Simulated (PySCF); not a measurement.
# C3H8AsB: core binding energies at several levels of theory, part 2 of 3

PySCF 2.14.0. Atoms count from 0.

**5. X-ray photoelectron lines: PBE, X2C**

What the job is given:

```
{"job": {"kind": "xps", "xc": "PBE"}, "charge": 0, "multiplicity": 1}
C     -1.727017     0.765880    -0.470190
C     -1.338440     0.420985     0.764313
C      0.079905     0.475692     1.262975
B      0.500823    -0.918754     0.684008
As     1.582304    -1.101598    -1.011337
H     -2.767028     0.661441    -0.788923
H     -1.020249     1.175789    -1.199379
H     -2.078697    -0.011585     1.446857
H      0.630393     1.333751     0.851331
H      0.103777     0.512367     2.361856
H      0.029446    -1.925428     1.162555
H      2.356906    -2.336367    -0.585151
H      2.674409    -0.113432    -0.629329
```

Method: delta-SCF UKS PBE, pcX-2 on the ionised atom, pcseg-1 elsewhere, spin-free X2C.

Standard output:

```text
ground state, core basis on atom 0 (C), 154 functions
  cycle   1  E = -2398.52587599  |g| = 4.51e-01
  cycle   2  E = -2398.45423004  |g| = 6.72e-01
  cycle   3  E = -2398.58532331  |g| = 7.27e-02
  cycle   4  E = -2398.58710931  |g| = 3.23e-02
  cycle   5  E = -2398.58734674  |g| = 1.82e-02
  cycle   6  E = -2398.58742961  |g| = 4.93e-03
  cycle   7  E = -2398.58743216  |g| = 1.16e-03
  cycle   8  E = -2398.58743500  |g| = 2.04e-04
  E(ground) = -2398.59021369 Eh
hole in C 1s of atom 0
  cycle   1  E = -2387.37324243  |g| = 1.52e+00
  cycle   2  E = -2385.42926491  |g| = 2.24e+00
  cycle   3  E = -2387.66179109  |g| = 6.55e-01
  cycle   4  E = -2387.81357633  |g| = 5.07e-01
  cycle   5  E = -2387.94337693  |g| = 1.43e-01
  cycle   6  E = -2387.95092873  |g| = 7.84e-02
  cycle   7  E = -2387.95541605  |g| = 2.13e-02
  cycle   8  E = -2387.95567227  |g| = 5.50e-03
  cycle   9  E = -2387.95569574  |g| = 1.19e-03
  cycle  10  E = -2387.95569562  |g| = 3.50e-04
  E(ion) = -2387.95850401 Eh   <S^2> = 0.7694   hole on atom = 1.000   binding energy = 289.304 eV
ground state, core basis on atom 1 (C), 154 functions
  cycle   1  E = -2398.58809686  |g| = 7.44e-02
  cycle   2  E = -2398.58746439  |g| = 5.33e-02
  cycle   3  E = -2398.58695118  |g| = 6.78e-02
  cycle   4  E = -2398.58820418  |g| = 8.56e-03
  cycle   5  E = -2398.58822322  |g| = 6.95e-04
  cycle   6  E = -2398.58822622  |g| = 2.03e-04
  E(ground) = -2398.59113521 Eh
hole in C 1s of atom 1
  cycle   1  E = -2387.35554777  |g| = 1.53e+00
  cycle   2  E = -2384.89142525  |g| = 2.41e+00
  cycle   3  E = -2387.56091739  |g| = 7.11e-01
  cycle   4  E = -2387.70242600  |g| = 5.94e-01
  cycle   5  E = -2387.89693586  |g| = 2.26e-01
  cycle   6  E = -2387.92400587  |g| = 9.78e-02
  cycle   7  E = -2387.92926858  |g| = 3.37e-02
  cycle   8  E = -2387.93005702  |g| = 9.35e-03
  cycle   9  E = -2387.93011864  |g| = 4.00e-03
  cycle  10  E = -2387.93013327  |g| = 1.09e-03
  cycle  11  E = -2387.93013665  |g| = 6.03e-04
  cycle  12  E = -2387.93013874  |g| = 2.34e-04
  E(ion) = -2387.93303486 Eh   <S^2> = 0.7766   hole on atom = 1.000   binding energy = 290.022 eV
ground state, core basis on atom 2 (C), 154 functions
  cycle   1  E = -2398.58588322  |g| = 7.25e-02
  cycle   2  E = -2398.58579609  |g| = 2.37e-02
  cycle   3  E = -2398.58565961  |g| = 3.28e-02
  cycle   4  E = -2398.58592639  |g| = 5.51e-03
  cycle   5  E = -2398.58593344  |g| = 8.57e-04
  cycle   6  E = -2398.58593297  |g| = 2.94e-04
  E(ground) = -2398.58902638 Eh
hole in C 1s of atom 2
  cycle   1  E = -2387.38023313  |g| = 1.53e+00
  cycle   2  E = -2385.95495050  |g| = 2.22e+00
  cycle   3  E = -2387.74003104  |g| = 5.69e-01
  cycle   4  E = -2387.75526114  |g| = 5.45e-01
  cycle   5  E = -2387.94309836  |g| = 7.40e-02
  cycle   6  E = -2387.94516634  |g| = 3.08e-02
  cycle   7  E = -2387.94566888  |g| = 9.20e-03
  cycle   8  E = -2387.94571524  |g| = 4.09e-03
  cycle   9  E = -2387.94572674  |g| = 8.66e-04
  cycle  10  E = -2387.94572756  |g| = 2.52e-04
  E(ion) = -2387.94877961 Eh   <S^2> = 0.7601   hole on atom = 1.000   binding energy = 289.536 eV
ground state, core basis on atom 3 (B), 154 functions
  cycle   1  E = -2398.58001980  |g| = 5.61e-02
  cycle   2  E = -2398.57996109  |g| = 1.86e-02
  cycle   3  E = -2398.57987329  |g| = 2.46e-02
  cycle   4  E = -2398.58006350  |g| = 3.20e-03
  cycle   5  E = -2398.58006630  |g| = 7.35e-04
  cycle   6  E = -2398.58006838  |g| = 3.47e-04
  E(ground) = -2398.58275273 Eh
hole in B 1s of atom 3
  cycle   1  E = -2390.97519263  |g| = 1.18e+00
  cycle   2  E = -2388.57981971  |g| = 2.24e+00
  cycle   3  E = -2391.23077347  |g| = 5.40e-01
  cycle   4  E = -2391.15827451  |g| = 5.93e-01
  cycle   5  E = -2391.39404064  |g| = 1.76e-01
  cycle   6  E = -2391.41124874  |g| = 1.25e-01
  cycle   7  E = -2391.42447225  |g| = 2.33e-02
  cycle   8  E = -2391.42487074  |g| = 8.91e-03
  cycle   9  E = -2391.42489967  |g| = 6.37e-03
  cycle  10  E = -2391.42492447  |g| = 1.51e-03
  cycle  11  E = -2391.42492631  |g| = 9.57e-04
  cycle  12  E = -2391.42492931  |g| = 5.42e-04
  cycle  13  E = -2391.42492720  |g| = 1.38e-04
  E(ion) = -2391.42762947 Eh   <S^2> = 0.8203   hole on atom = 1.000   binding energy = 194.701 eV
```

Run time: 19 s. Hardware: 1 thread of Arm Neoverse V1, shared host; peak memory 0.53 GiB.

The holes in one table. −ε is the ground-state orbital energy:

| hole | stands for | environment | ΔSCF (eV) | −ε (eV) | ⟨S²⟩ |
| --- | --- | --- | --- | --- | --- |
| C1s on C0 | C0 | terminal =CH2 carbon | 289.30 | 269.3 | 0.769 |
| C1s on C1 | C1 | alkene CH | 290.02 | 269.8 | 0.777 |
| C1s on C2 | C2 | allylic sp3 CH2 bonded to B | 289.54 | 269.0 | 0.760 |
| B1s on B3 | B3 | boron bonded to C, As, H | 194.70 | 177.6 | 0.820 |

**6. Core holes by ΔSCF: HF, X2C**

Settings changed since step 5:

```diff
@@ -1,2 +1,2 @@
-{"job": {"kind": "xps", "xc": "PBE"}, "charge": 0, "multiplicity": 1}
+{"job": {"kind": "xps", "xc": "HF"}, "charge": 0, "multiplicity": 1}
 C     -1.727017     0.765880    -0.470190
```

Method: delta-SCF UKS HF, pcX-2 on the ionised atom, pcseg-1 elsewhere, spin-free X2C.

Standard output:

```text
ground state, core basis on atom 0 (C), 154 functions
  cycle   1  E = -2396.30955896  |g| = 3.72e-01
  cycle   2  E = -2396.36756337  |g| = 1.28e-01
  cycle   3  E = -2396.37354175  |g| = 5.85e-02
  cycle   4  E = -2396.37481405  |g| = 1.12e-02
  cycle   5  E = -2396.37487356  |g| = 3.41e-03
  cycle   6  E = -2396.37488447  |g| = 1.06e-03
  cycle   7  E = -2396.37488569  |g| = 3.14e-04
  E(ground) = -2396.37488569 Eh
hole in C 1s of atom 0
  cycle   1  E = -2385.13340437  |g| = 1.49e+00
  cycle   2  E = -2385.46045920  |g| = 8.62e-01
  cycle   3  E = -2385.70720271  |g| = 1.18e-01
  cycle   4  E = -2385.71472850  |g| = 3.65e-02
  cycle   5  E = -2385.71598178  |g| = 2.10e-02
  cycle   6  E = -2385.71717785  |g| = 1.24e-02
  cycle   7  E = -2385.71782013  |g| = 8.51e-03
  cycle   8  E = -2385.71825261  |g| = 4.61e-03
  cycle   9  E = -2385.71840756  |g| = 1.88e-03
  cycle  10  E = -2385.71842661  |g| = 7.67e-04
  cycle  11  E = -2385.71842862  |g| = 2.99e-04
  E(ion) = -2385.71842862 Eh   <S^2> = 0.8679   hole on atom = 1.000   binding energy = 289.977 eV
ground state, core basis on atom 1 (C), 154 functions
  cycle   1  E = -2396.37709538  |g| = 2.73e-02
  cycle   2  E = -2396.37717390  |g| = 6.24e-03
  cycle   3  E = -2396.37718195  |g| = 3.48e-03
  cycle   4  E = -2396.37718495  |g| = 3.82e-04
  E(ground) = -2396.37718495 Eh
hole in C 1s of atom 1
  cycle   1  E = -2385.11979825  |g| = 1.50e+00
  cycle   2  E = -2385.40559066  |g| = 9.17e-01
  cycle   3  E = -2385.68618989  |g| = 1.37e-01
  cycle   4  E = -2385.69550121  |g| = 3.85e-02
  cycle   5  E = -2385.69692084  |g| = 2.35e-02
  cycle   6  E = -2385.69856001  |g| = 1.84e-02
  cycle   7  E = -2385.70032317  |g| = 1.55e-02
  cycle   8  E = -2385.70205653  |g| = 1.22e-02
  cycle   9  E = -2385.70361022  |g| = 4.81e-03
  cycle  10  E = -2385.70368678  |g| = 2.05e-03
  cycle  11  E = -2385.70370889  |g| = 1.05e-03
  cycle  12  E = -2385.70371045  |g| = 4.42e-04
  E(ion) = -2385.70371045 Eh   <S^2> = 1.0519   hole on atom = 1.000   binding energy = 290.440 eV
ground state, core basis on atom 2 (C), 154 functions
  cycle   1  E = -2396.37452880  |g| = 2.53e-02
  cycle   2  E = -2396.37458998  |g| = 4.43e-03
  cycle   3  E = -2396.37459487  |g| = 2.07e-03
  cycle   4  E = -2396.37459597  |g| = 3.19e-04
  E(ground) = -2396.37459597 Eh
hole in C 1s of atom 2
  cycle   1  E = -2385.14946921  |g| = 1.50e+00
  cycle   2  E = -2385.49868295  |g| = 7.79e-01
  cycle   3  E = -2385.70392271  |g| = 1.14e-01
  cycle   4  E = -2385.70954592  |g| = 2.72e-02
  cycle   5  E = -2385.71010388  |g| = 1.50e-02
  cycle   6  E = -2385.71048446  |g| = 8.14e-03
  cycle   7  E = -2385.71064094  |g| = 2.94e-03
  cycle   8  E = -2385.71066012  |g| = 1.43e-03
  cycle   9  E = -2385.71066666  |g| = 1.14e-03
  cycle  10  E = -2385.71067233  |g| = 1.07e-03
  cycle  11  E = -2385.71068061  |g| = 1.04e-03
  cycle  12  E = -2385.71071899  |g| = 8.48e-04
  cycle  13  E = -2385.71076889  |g| = 4.87e-04
  cycle  14  E = -2385.71077240  |g| = 2.18e-04
  E(ion) = -2385.71077240 Eh   <S^2> = 0.8024   hole on atom = 1.000   binding energy = 290.177 eV
ground state, core basis on atom 3 (B), 154 functions
  cycle   1  E = -2396.36723190  |g| = 2.31e-02
  cycle   2  E = -2396.36729721  |g| = 4.56e-03
  cycle   3  E = -2396.36730206  |g| = 2.10e-03
  cycle   4  E = -2396.36730328  |g| = 3.72e-04
  E(ground) = -2396.36730328 Eh
hole in B 1s of atom 3
  cycle   1  E = -2388.74184527  |g| = 1.15e+00
  cycle   2  E = -2388.86822651  |g| = 7.59e-01
  cycle   3  E = -2389.14822468  |g| = 1.85e-01
  cycle   4  E = -2389.16850600  |g| = 3.26e-02
  cycle   5  E = -2389.17010186  |g| = 1.82e-02
  cycle   6  E = -2389.17086458  |g| = 9.80e-03
  cycle   7  E = -2389.17119436  |g| = 5.58e-03
  cycle   8  E = -2389.17131239  |g| = 4.39e-03
  cycle   9  E = -2389.17141396  |g| = 3.97e-03
  cycle  10  E = -2389.17152585  |g| = 3.69e-03
  cycle  11  E = -2389.17164909  |g| = 3.57e-03
  cycle  12  E = -2389.17182093  |g| = 3.44e-03
  cycle  13  E = -2389.17211868  |g| = 3.14e-03
  cycle  14  E = -2389.17232263  |g| = 2.55e-03
  cycle  15  E = -2389.17245915  |g| = 1.94e-03
  cycle  16  E = -2389.17255573  |g| = 1.49e-03
  cycle  17  E = -2389.17252915  |g| = 1.49e-03
  cycle  18  E = -2389.17258271  |g| = 1.06e-03
  cycle  19  E = -2389.17259099  |g| = 8.12e-04
  cycle  20  E = -2389.17259554  |g| = 6.90e-04
  cycle  21  E = -2389.17259810  |g| = 3.62e-04
  E(ion) = -2389.17259810 Eh   <S^2> = 1.0158   hole on atom = 1.000   binding energy = 195.778 eV
```

Run time: 29 s. Hardware: 1 thread of Arm Neoverse V1, shared host; peak memory 0.53 GiB.

Binding energies by hole, beside the orbital energy of the ground state; the difference holds orbital relaxation and, for a density functional, its self-interaction error:

| hole | stands for | environment | ΔSCF (eV) | −ε (eV) | ⟨S²⟩ |
| --- | --- | --- | --- | --- | --- |
| C1s on C0 | C0 | terminal =CH2 carbon | 289.98 (doubtful) | 305.9 | 0.868 |
| C1s on C1 | C1 | alkene CH | 290.44 (doubtful) | 306.3 | 1.052 |
| C1s on C2 | C2 | allylic sp3 CH2 bonded to B | 290.18 | 305.5 | 0.802 |
| B1s on B3 | B3 | boron bonded to C, As, H | 195.78 (doubtful) | 207.5 | 1.016 |

Doubtful: the ion did not converge, its hole moved, or its ⟨S²⟩ is well above 0.75.

**7. X-ray photoelectron lines: SCAN, X2C**

Settings changed since step 6:

```diff
@@ -1,2 +1,2 @@
-{"job": {"kind": "xps", "xc": "HF"}, "charge": 0, "multiplicity": 1}
+{"job": {"kind": "xps", "basis": "pcX-1"}, "charge": 0, "multiplicity": 1}
 C     -1.727017     0.765880    -0.470190
```

Level: delta-SCF UKS SCAN, pcX-1 on the ionised atom, pcseg-1 elsewhere, spin-free X2C.

Standard output:

```text
ground state, core basis on atom 0 (C), 133 functions
  cycle   1  E = -2399.25020803  |g| = 4.06e-01
  cycle   2  E = -2399.22313808  |g| = 5.07e-01
  cycle   3  E = -2399.29695784  |g| = 5.16e-02
  cycle   4  E = -2399.29776768  |g| = 2.38e-02
  cycle   5  E = -2399.29790549  |g| = 1.04e-02
  cycle   6  E = -2399.29793005  |g| = 4.62e-03
  cycle   7  E = -2399.29793834  |g| = 1.02e-03
  cycle   8  E = -2399.29793713  |g| = 1.96e-04
  E(ground) = -2399.20547179 Eh
hole in C 1s of atom 0
  cycle   1  E = -2388.05003328  |g| = 1.50e+00
  cycle   2  E = -2386.51027629  |g| = 2.00e+00
  cycle   3  E = -2388.37245898  |g| = 6.23e-01
  cycle   4  E = -2388.56578624  |g| = 3.68e-01
  cycle   5  E = -2388.62544195  |g| = 1.44e-01
  cycle   6  E = -2388.63486056  |g| = 3.96e-02
  cycle   7  E = -2388.63587388  |g| = 1.43e-02
  cycle   8  E = -2388.63601680  |g| = 5.22e-03
  cycle   9  E = -2388.63603914  |g| = 2.48e-03
  cycle  10  E = -2388.63604845  |g| = 1.02e-03
  cycle  11  E = -2388.63604882  |g| = 4.51e-04
  E(ion) = -2388.54311841 Eh   <S^2> = 0.7842   hole on atom = 1.000   binding energy = 290.137 eV
ground state, core basis on atom 1 (C), 133 functions
  cycle   1  E = -2399.29751768  |g| = 5.97e-02
  cycle   2  E = -2399.29413968  |g| = 1.25e-01
  cycle   3  E = -2399.29837657  |g| = 8.41e-03
  cycle   4  E = -2399.29839549  |g| = 5.13e-03
  cycle   5  E = -2399.29840257  |g| = 1.00e-03
  cycle   6  E = -2399.29840306  |g| = 3.02e-04
  E(ground) = -2399.20600523 Eh
hole in C 1s of atom 1
  cycle   1  E = -2388.03148942  |g| = 1.51e+00
  cycle   2  E = -2385.97169187  |g| = 2.16e+00
  cycle   3  E = -2388.25225972  |g| = 7.05e-01
  cycle   4  E = -2388.53972469  |g| = 3.66e-01
  cycle   5  E = -2388.57787727  |g| = 2.39e-01
  cycle   6  E = -2388.60912051  |g| = 4.96e-02
  cycle   7  E = -2388.61068096  |g| = 1.65e-02
  cycle   8  E = -2388.61094915  |g| = 8.06e-03
  cycle   9  E = -2388.61106961  |g| = 5.57e-03
  cycle  10  E = -2388.61115739  |g| = 4.32e-03
  cycle  11  E = -2388.61122883  |g| = 2.86e-03
  cycle  12  E = -2388.61127393  |g| = 1.32e-03
  cycle  13  E = -2388.61127800  |g| = 6.37e-04
  cycle  14  E = -2388.61128105  |g| = 3.63e-04
  E(ion) = -2388.51824161 Eh   <S^2> = 0.8425   hole on atom = 1.000   binding energy = 290.829 eV
ground state, core basis on atom 2 (C), 133 functions
  cycle   1  E = -2399.29654890  |g| = 4.56e-02
  cycle   2  E = -2399.29578423  |g| = 6.90e-02
  cycle   3  E = -2399.29697023  |g| = 1.33e-02
  cycle   4  E = -2399.29701107  |g| = 5.71e-03
  cycle   5  E = -2399.29702286  |g| = 1.04e-03
  cycle   6  E = -2399.29701933  |g| = 2.62e-04
  E(ground) = -2399.20488392 Eh
hole in C 1s of atom 2
  cycle   1  E = -2388.05922679  |g| = 1.51e+00
  cycle   2  E = -2387.17597290  |g| = 1.89e+00
  cycle   3  E = -2388.48219138  |g| = 4.97e-01
  cycle   4  E = -2388.53158187  |g| = 3.87e-01
  cycle   5  E = -2388.62589745  |g| = 6.20e-02
  cycle   6  E = -2388.62747597  |g| = 2.75e-02
  cycle   7  E = -2388.62788512  |g| = 7.47e-03
  cycle   8  E = -2388.62792413  |g| = 4.00e-03
  cycle   9  E = -2388.62793882  |g| = 1.36e-03
  cycle  10  E = -2388.62794163  |g| = 7.73e-04
  cycle  11  E = -2388.62794177  |g| = 5.06e-04
  cycle  12  E = -2388.62794357  |g| = 3.58e-04
  E(ion) = -2388.53467549 Eh   <S^2> = 0.7672   hole on atom = 1.000   binding energy = 290.351 eV
ground state, core basis on atom 3 (B), 133 functions
  cycle   1  E = -2399.29453628  |g| = 3.58e-02
  cycle   2  E = -2399.29410637  |g| = 4.84e-02
  cycle   3  E = -2399.29475186  |g| = 1.24e-02
  cycle   4  E = -2399.29478763  |g| = 6.31e-03
  cycle   5  E = -2399.29479946  |g| = 8.03e-04
  cycle   6  E = -2399.29479631  |g| = 2.30e-04
  E(ground) = -2399.20378602 Eh
hole in B 1s of atom 3
  cycle   1  E = -2391.67142009  |g| = 1.17e+00
  cycle   2  E = -2389.67220315  |g| = 2.03e+00
  cycle   3  E = -2391.91216241  |g| = 5.39e-01
  cycle   4  E = -2391.98731541  |g| = 4.07e-01
  cycle   5  E = -2392.08944081  |g| = 1.48e-01
  cycle   6  E = -2392.10550538  |g| = 7.99e-02
  cycle   7  E = -2392.11068271  |g| = 1.89e-02
  cycle   8  E = -2392.11096860  |g| = 1.03e-02
  cycle   9  E = -2392.11107561  |g| = 7.77e-03
  cycle  10  E = -2392.11115640  |g| = 5.10e-03
  cycle  11  E = -2392.11123382  |g| = 3.44e-03
  cycle  12  E = -2392.11126998  |g| = 1.71e-03
  cycle  13  E = -2392.11127838  |g| = 1.11e-03
  cycle  14  E = -2392.11128189  |g| = 6.68e-04
  cycle  15  E = -2392.11128370  |g| = 2.85e-04
  E(ion) = -2392.02063564 Eh   <S^2> = 0.9069   hole on atom = 1.000   binding energy = 195.463 eV
```

Run time: 30 s. Hardware: 1 thread of Arm Neoverse V1, shared host; peak memory 0.53 GiB.

The holes in one table. −ε is the ground-state orbital energy:

| hole | stands for | environment | ΔSCF (eV) | −ε (eV) | ⟨S²⟩ |
| --- | --- | --- | --- | --- | --- |
| C1s on C0 | C0 | terminal =CH2 carbon | 290.14 | 273.7 | 0.784 |
| C1s on C1 | C1 | alkene CH | 290.83 | 274.2 | 0.842 |
| C1s on C2 | C2 | allylic sp3 CH2 bonded to B | 290.35 | 273.4 | 0.767 |
| B1s on B3 | B3 | boron bonded to C, As, H | 195.46 (doubtful) | 180.5 | 0.907 |

Doubtful: the ion did not converge, its hole moved, or its ⟨S²⟩ is well above 0.75.

(Continued in part 3 of 3.)
